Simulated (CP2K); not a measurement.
# MNDO run of C2H4AlN (SMILES [CH3][AlH][C]#N), part 2 of 2

CP2K 2026.2. Earlier steps stand in the parts before.

## (3) The distorted shape

mol.inp

```
&global
   project_name mol
   run_type ENERGY
   print_level MEDIUM
&end global
&force_eval
   method QUICKSTEP
   &dft
      &qs
         method MNDO
         eps_default 1.0E-10
         &se
            &coulomb
               cutoff [angstrom] 50
               rc_range [angstrom] 0
            &end coulomb
            &exchange
               cutoff [angstrom] 50
               rc_range [angstrom] 0
            &end exchange
         &end se
      &end qs
      &poisson
         periodic NONE
         poisson_solver ANALYTIC
      &end poisson
      &scf
         scf_guess ATOMIC
         eps_scf 1.0E-06
         max_scf 40
         &ot
            minimizer CG
            preconditioner FULL_ALL
         &end ot
         &outer_scf
            eps_scf 1.0E-06
            max_scf 8
         &end outer_scf
      &end scf
      &print
         &moments
            periodic F
            reference COM
            max_moment 1
         &end moments
         &mo_cubes
            nlumo 3
            nhomo -1
            write_cube F
         &end mo_cubes
         &hirshfeld OFF
         &end hirshfeld
      &end print
   &end dft
   &subsys
      &cell
         abc 20.4 19.4 18.1
         periodic NONE
      &end cell
      &coord
         SCALED T
         C    0.42991863   0.55385479   0.48186834
         Al   0.46479681   0.46778052   0.51613155
         C    0.55803020   0.42959077   0.50970619
         N    0.60778931   0.41564546   0.50176840
         H    0.39221069   0.55354789   0.44131823
         H    0.41090549   0.58835876   0.51850470
         H    0.47184191   0.58541959   0.45312619
         H    0.42236304   0.41164124   0.55868177
      &end coord
   &end subsys
&end force_eval
```

The run is started by

```
$ OMP_NUM_THREADS=1 cp2k.psmp -i mol.inp -o mol.out
```

Standard output:

```text
CP2K| version string:                                       CP2K version 2026.2
 CP2K| Input file name                                                   mol.inp

 GLOBAL| Basis set file name                                           BASIS_SET
 GLOBAL| Potential file name                                           POTENTIAL
 GLOBAL| Coordinate file name                                      __STD_INPUT__
 GLOBAL| Method name                                                        CP2K
 GLOBAL| Project name                                                        mol
 GLOBAL| Run type                                                         ENERGY
 GLOBAL| FFT library                                                       FFTW3
 GLOBAL| Diagonalization library                                       ScaLAPACK
 GLOBAL| Global print level                                               MEDIUM
 GLOBAL| Total number of message passing processes                             1
 GLOBAL| Number of threads for this process                                    1
 GLOBAL| CPU model name            Intel(R) Xeon(R) Platinum 8375C CPU @ 2.90GHz

 CELL| Volume [angstrom^3]:                                          7163.256000
 CELL| Vector a [angstrom]:      20.400     0.000     0.000   |a| =    20.400000
 CELL| Vector b [angstrom]:       0.000    19.400     0.000   |b| =    19.400000
 CELL| Vector c [angstrom]:       0.000     0.000    18.100   |c| =    18.100000
 CELL| Angle (b,c), alpha [degree]:                                    90.000000
 CELL| Angle (a,c), beta  [degree]:                                    90.000000
 CELL| Angle (a,b), gamma [degree]:                                    90.000000
 CELL| Numerically orthorhombic:                                             YES
 CELL| Periodicity                                                          NONE

 GENERATE|  Preliminary Number of Bonds generated:                             0
 GENERATE|  Achieved consistency in connectivity generation.

                                   2008 - 2015

 SEMIEMPIRICAL|                             Coulomb Integral cutoff/taper values
 SEMIEMPIRICAL| Cutoff [a.u.]                                             94.486
 SEMIEMPIRICAL| Taper  [a.u.]                                             94.486
 SEMIEMPIRICAL| Range  [a.u.]                                              0.000

 SEMIEMPIRICAL|                            Exchange Integral cutoff/taper values
 SEMIEMPIRICAL| Cutoff [a.u.]                                             94.486
 SEMIEMPIRICAL| Taper  [a.u.]                                             94.486
 SEMIEMPIRICAL| Range  [a.u.]                                              0.000

 ATOMIC KIND INFORMATION

  1. Atomic kind: C                                     Number of atoms:       2

     Orbital Basis Set                                             Carbon_STO-6G

       Number of orbital shell sets:                                           2
       Number of orbital shells:                                               2
       Number of primitive Cartesian functions:                               12
       Number of Cartesian basis functions:                                    4
       Number of spherical basis functions:                                    4
       Norm type:                                                              2

     AE Potential information for                                         Carbon
       Gaussian exponent of the core charge distribution:               3.373250
       Electronic configuration (s p d ...):                       2   2   0   0

  2. Atomic kind: Al                                    Number of atoms:       1

     Orbital Basis Set                                          Aluminium_STO-6G

       Number of orbital shell sets:                                           2
       Number of orbital shells:                                               2
       Number of primitive Cartesian functions:                               12
       Number of Cartesian basis functions:                                    4
       Number of spherical basis functions:                                    4
       Norm type:                                                              2

     AE Potential information for                                      Aluminium
       Gaussian exponent of the core charge distribution:               1.436369
       Electronic configuration (s p d ...):                       2   1   0   0

  3. Atomic kind: N                                     Number of atoms:       1

     Orbital Basis Set                                           Nitrogen_STO-6G

       Number of orbital shell sets:                                           2
       Number of orbital shells:                                               2
       Number of primitive Cartesian functions:                               12
       Number of Cartesian basis functions:                                    4
       Number of spherical basis functions:                                    4
       Norm type:                                                              2

     AE Potential information for                                       Nitrogen
       Gaussian exponent of the core charge distribution:               3.555556
       Electronic configuration (s p d ...):                       2   3   0   0

  4. Atomic kind: H                                     Number of atoms:       4

     Orbital Basis Set                                           Hydrogen_STO-6G

       Number of orbital shell sets:                                           1
       Number of orbital shells:                                               1
       Number of primitive Cartesian functions:                                6
       Number of Cartesian basis functions:                                    1
       Number of spherical basis functions:                                    1
       Norm type:                                                              2

     AE Potential information for                                       Hydrogen
       Gaussian exponent of the core charge distribution:              12.500000
       Electronic configuration (s p d ...):                       1   0   0   0

 MOLECULE KIND INFORMATION

 All atoms are their own molecule, skipping detailed information

 TOTAL NUMBERS AND MAXIMUM NUMBERS

  Total number of            - Atomic kinds:                                   4
                             - Atoms:                                          8
                             - Shell sets:                                    12
                             - Shells:                                        12
                             - Primitive Cartesian functions:                 72
                             - Cartesian basis functions:                     20
                             - Spherical basis functions:                     20

  Maximum angular momentum of the orbital basis functions:                     1

 MODULE QUICKSTEP: ATOMIC COORDINATES IN ANGSTROM

   Atom Kind Element         X             Y             Z       Z(eff)     Mass
      1    1 C     6      8.770340     10.744783      8.721817   4.0000  12.0107
      2    2 Al   13      9.481855      9.074942      9.341981   3.0000  26.9815
      3    1 C     6     11.383816      8.334061      9.225682   4.0000  12.0107
      4    3 N     7     12.398902      8.063522      9.082008   5.0000  14.0067
      5    4 H     1      8.001098     10.738829      7.987860   1.0000   1.0079
      6    4 H     1      8.382472     11.414160      9.384935   1.0000   1.0079
      7    4 H     1      9.625575     11.357140      8.201584   1.0000   1.0079
      8    4 H     1      8.616206      7.985840     10.112140   1.0000   1.0079

 SCF PARAMETERS         Density guess:                                    ATOMIC
                        --------------------------------------------------------
                        max_scf:                                              40
                        max_scf_history:                                       0
                        max_diis:                                              4
                        --------------------------------------------------------
                        eps_scf:                                        1.00E-06
                        eps_scf_history:                                0.00E+00
                        eps_diis:                                       0.00E+00
                        eps_eigval:                                     1.00E-05
                        --------------------------------------------------------
                        level_shift [a.u.]:                             0.000000
                        --------------------------------------------------------
                        Outer loop SCF in use
                        No variables optimised in outer loop
                        eps_scf                                         1.00E-06
                        max_scf                                                8
                        No outer loop optimization
                        step_size                                       5.00E-01

 PW_GRID| Information for grid number                                          1
 PW_GRID| Cutoff [a.u.]                                                      1.0
 PW_GRID| spherical cutoff:                                                   NO
 PW_GRID|   Bounds   1             -9       8                Points:          18
 PW_GRID|   Bounds   2             -9       8                Points:          18
 PW_GRID|   Bounds   3             -7       7                Points:          15
 PW_GRID| Volume element (a.u.^3)   9.947         Volume (a.u.^3)     48340.0482
 PW_GRID| Grid span                                                    FULLSPACE

 POISSON| Solver                                                        ANALYTIC
 POISSON| Periodicity                                                       NONE

 Extrapolation method: initial_guess

 Number of electrons:                                                         20
 Number of occupied orbitals:                                                 10
 Number of molecular orbitals:                                                10

 Number of orbital functions:                                                 20
 Number of independent orbital functions:                                     20

 SCF WAVEFUNCTION OPTIMIZATION

  ----------------------------------- OT ---------------------------------------
  Minimizer      : CG                  : conjugate gradient
  Preconditioner : FULL_ALL            : diagonalization, state selective
  Precond_solver : DEFAULT
  Line search    : 2PNT                : 2 energies, one gradient
  stepsize       :    0.15000000                  energy_gap     :    0.08000000
  eps_taylor     :   0.10000E-15                  max_taylor     :             4
  ----------------------------------- OT ---------------------------------------

  Step     Update method      Time    Convergence         Total energy    Change
  ------------------------------------------------------------------------------
     1 OT CG       0.15E+00    0.0     0.49147744       -16.4897025386 -1.65E+01
     - OT LS       0.96E-01    0.0                      -18.0978015297
     2 OT CG       0.96E-01    0.0     0.40270453       -19.3581087537 -2.87E+00
     - OT LS       0.39E-01    0.0                      -18.8563687301
     3 OT CG       0.39E-01    0.0     0.38524079       -19.8203894881 -4.62E-01
     - OT LS       0.47E-01    0.0                      -20.4919606642
     4 OT CG       0.47E-01    0.0     0.18075372       -20.4953611044 -6.75E-01
     - OT LS       0.60E-01    0.0                      -20.6644987836
     5 OT CG       0.60E-01    0.0     0.09052917       -20.6716412933 -1.76E-01
     - OT LS       0.68E-01    0.0                      -20.7257608270
     6 OT CG       0.68E-01    0.0     0.07020401       -20.7263505997 -5.47E-02
     - OT LS       0.50E-01    0.0                      -20.7470588193
     7 OT CG       0.50E-01    0.0     0.03928668       -20.7504044403 -2.41E-02
     - OT LS       0.82E-01    0.0                      -20.7611041215
     8 OT CG       0.82E-01    0.0     0.02323324       -20.7630930017 -1.27E-02
     - OT LS       0.62E-01    0.0                      -20.7660531544
     9 OT CG       0.62E-01    0.0     0.01823508       -20.7664290131 -3.34E-03
     - OT LS       0.56E-01    0.0                      -20.7682893966
    10 OT CG       0.56E-01    0.0     0.00881115       -20.7683051941 -1.88E-03
     - OT LS       0.83E-01    0.0                      -20.7688850387
    11 OT CG       0.83E-01    0.0     0.00681470       -20.7689531741 -6.48E-04
     - OT LS       0.57E-01    0.0                      -20.7691620170
    12 OT CG       0.57E-01    0.0     0.00482427       -20.7692187328 -2.66E-04
     - OT LS       0.67E-01    0.0                      -20.7693720646
    13 OT CG       0.67E-01    0.0     0.00277959       -20.7693757723 -1.57E-04
     - OT LS       0.62E-01    0.0                      -20.7694233634
    14 OT CG       0.62E-01    0.0     0.00170939       -20.7694237235 -4.80E-05
     - OT LS       0.66E-01    0.0                      -20.7694428404
    15 OT CG       0.66E-01    0.0     0.00130089       -20.7694428947 -1.92E-05
     - OT LS       0.59E-01    0.0                      -20.7694527766
    16 OT CG       0.59E-01    0.0     0.00077944       -20.7694528970 -1.00E-05
     - OT LS       0.75E-01    0.0                      -20.7694572308
    17 OT CG       0.75E-01    0.0     0.00047434       -20.7694574241 -4.53E-06
     - OT LS       0.62E-01    0.0                      -20.7694587526
    18 OT CG       0.62E-01    0.0     0.00037367       -20.7694588124 -1.39E-06
     - OT LS       0.58E-01    0.0                      -20.7694596179
    19 OT CG       0.58E-01    0.0     0.00018400       -20.7694596214 -8.09E-07
     - OT LS       0.90E-01    0.0                      -20.7694598871
    20 OT CG       0.90E-01    0.0     0.00014044       -20.7694599253 -3.04E-07
     - OT LS       0.46E-01    0.0                      -20.7694599373
    21 OT CG       0.46E-01    0.0     0.00008212       -20.7694600170 -9.16E-08
     - OT LS       0.72E-01    0.0                      -20.7694600595
    22 OT CG       0.72E-01    0.0     0.00004578       -20.7694600657 -4.88E-08
     - OT LS       0.77E-01    0.0                      -20.7694600819
    23 OT CG       0.77E-01    0.0     0.00003735       -20.7694600820 -1.62E-08
     - OT LS       0.48E-01    0.0                      -20.7694600860
    24 OT CG       0.48E-01    0.0     0.00001932       -20.7694600886 -6.63E-09
     - OT LS       0.89E-01    0.0                      -20.7694600912
    25 OT CG       0.89E-01    0.0     0.00001324       -20.7694600919 -3.34E-09
     - OT LS       0.55E-01    0.0                      -20.7694600925
    26 OT CG       0.55E-01    0.0     0.00000863       -20.7694600929 -9.61E-10
     - OT LS       0.60E-01    0.0                      -20.7694600933
    27 OT CG       0.60E-01    0.0     0.00000555       -20.7694600933 -4.46E-10
     - OT LS       0.77E-01    0.0                      -20.7694600936
    28 OT CG       0.77E-01    0.0     0.00000381       -20.7694600936 -2.37E-10
     - OT LS       0.63E-01    0.0                      -20.7694600937
    29 OT CG       0.63E-01    0.0     0.00000244       -20.7694600937 -9.07E-11
     - OT LS       0.52E-01    0.0                      -20.7694600937
    30 OT CG       0.52E-01    0.0     0.00000144       -20.7694600937 -3.09E-11
     - OT LS       0.67E-01    0.0                      -20.7694600937
    31 OT CG       0.67E-01    0.0     0.00000075       -20.7694600937 -1.38E-11

  *** SCF run converged in    31 steps ***

  Core-core repulsion energy [eV]:                            898.30983379290399
  Core Hamiltonian energy [eV]:                              -877.19393585369801
  Two-electron integral energy [eV]:                        -1172.56329808497071
  Electronic energy [eV]:                                   -1463.47558489618336

  Total energy [eV]:                                         -565.16575110327926

  Atomic reference energy [eV]:                               567.88215265666372
  Heat of formation [kcal/mol]:                                62.64171291555683

  outer SCF iter =    1 RMS gradient =   0.75E-06 energy =        -20.7694600937
  outer SCF loop converged in   1 iterations or   61 steps

 POPULATION ANALYSIS

  # Atom   Element   Kind        Atomic population                    Net charge
       1      C         1                 4.177173                     -0.177173
       3      C         1                 4.289366                     -0.289366
       2      Al        2                 2.120220                      0.879780
       4      N         3                 5.150019                     -0.150019
       5      H         4                 0.999117                      0.000883
       6      H         4                 0.996070                      0.003930
       7      H         4                 1.023351                     -0.023351
       8      H         4                 1.244685                     -0.244685
 # Total charge                          20.000000                      0.000000

 SE_DIPOLE| Dipole type                                             non-periodic
 SE_DIPOLE| Moment [a.u.]           1.20669601      -0.72465624       0.06211344
 SE_DIPOLE| Moment [Debye]          3.06711502      -1.84189226       0.15787660
 SE_DIPOLE| Derivative [a.u.]       0.00000000       0.00000000       0.00000000

 *** WARNING in qs_scf_post_se.F:140 :: Printing of MO cube files not ***
 *** implemented for Semi-Empirical method.                           ***

 ENERGY| Total FORCE_EVAL ( QS ) energy [hartree]            -20.769460093706648

 MEMORY| Estimated peak process memory [MiB]                                 187

 -------------------------------------------------------------------------------
 ----                             MULTIGRID INFO                            ----
 -------------------------------------------------------------------------------
 total grid count     :          1806              cutoff [a.u.]            1.00

 -------------------------------------------------------------------------------
 -                                                                             -
 -                                T I M I N G                                  -
 -                                                                             -
 -------------------------------------------------------------------------------
 SUBROUTINE                       CALLS  ASD         SELF TIME        TOTAL TIME
                                MAXIMUM       AVERAGE  MAXIMUM  AVERAGE  MAXIMUM
 CP2K                                 1  1.0    0.004    0.004    0.402    0.402
 qs_energies                          1  2.0    0.000    0.000    0.392    0.392
 scf_env_do_scf                       1  3.0    0.000    0.000    0.388    0.388
 scf_env_do_scf_inner_loop           61  4.0    0.004    0.004    0.382    0.382
 qs_scf_new_mos                      61  5.0    0.000    0.000    0.340    0.340
 qs_scf_loop_do_ot                   61  6.0    0.000    0.000    0.340    0.340
 ot_scf_mini                         61  7.0    0.001    0.001    0.319    0.319
 dbcsr_multiply_generic             870 10.0    0.017    0.017    0.275    0.275
 ot_mini                             61  8.0    0.000    0.000    0.154    0.154
 make_m2s                          1740 11.0    0.009    0.009    0.131    0.131
 qs_ot_get_derivative                31  9.0    0.000    0.000    0.128    0.128
 qs_ot_get_p                         62  8.0    0.000    0.000    0.126    0.126
 qs_ot_get_derivative_diag           30 10.0    0.001    0.001    0.097    0.097
 make_images                       1740 12.0    0.018    0.018    0.080    0.080
 qs_ot_p2m_diag                      61  9.0    0.002    0.002    0.073    0.073
 -------------------------------------------------------------------------------

 -------------------------------------------------------------------------------
```

It took 1.4 s on 1 thread of Intel Xeon Platinum 8375C at 2.90GHz (Ice Lake), shared host; peak memory 0.18 GiB.

## (4) Results

This closing draws on all 2 parts.

At MNDO:

```
                              quantity          value
             first shape: total energy   -20.82822 Eh
            first shape: dipole moment         3.47 D
        first shape: heat of formation  25.8 kcal/mol
         distorted shape: total energy   -20.76946 Eh
        distorted shape: dipole moment         3.58 D
    distorted shape: heat of formation  62.6 kcal/mol
energy change with the atoms displaced       1.599 eV
```

**Reading.** With the atoms displaced the energy rises by 1.60 eV (37 kcal/mol). The first shape isn't relaxed at this level, so the change isn't measured from a minimum.
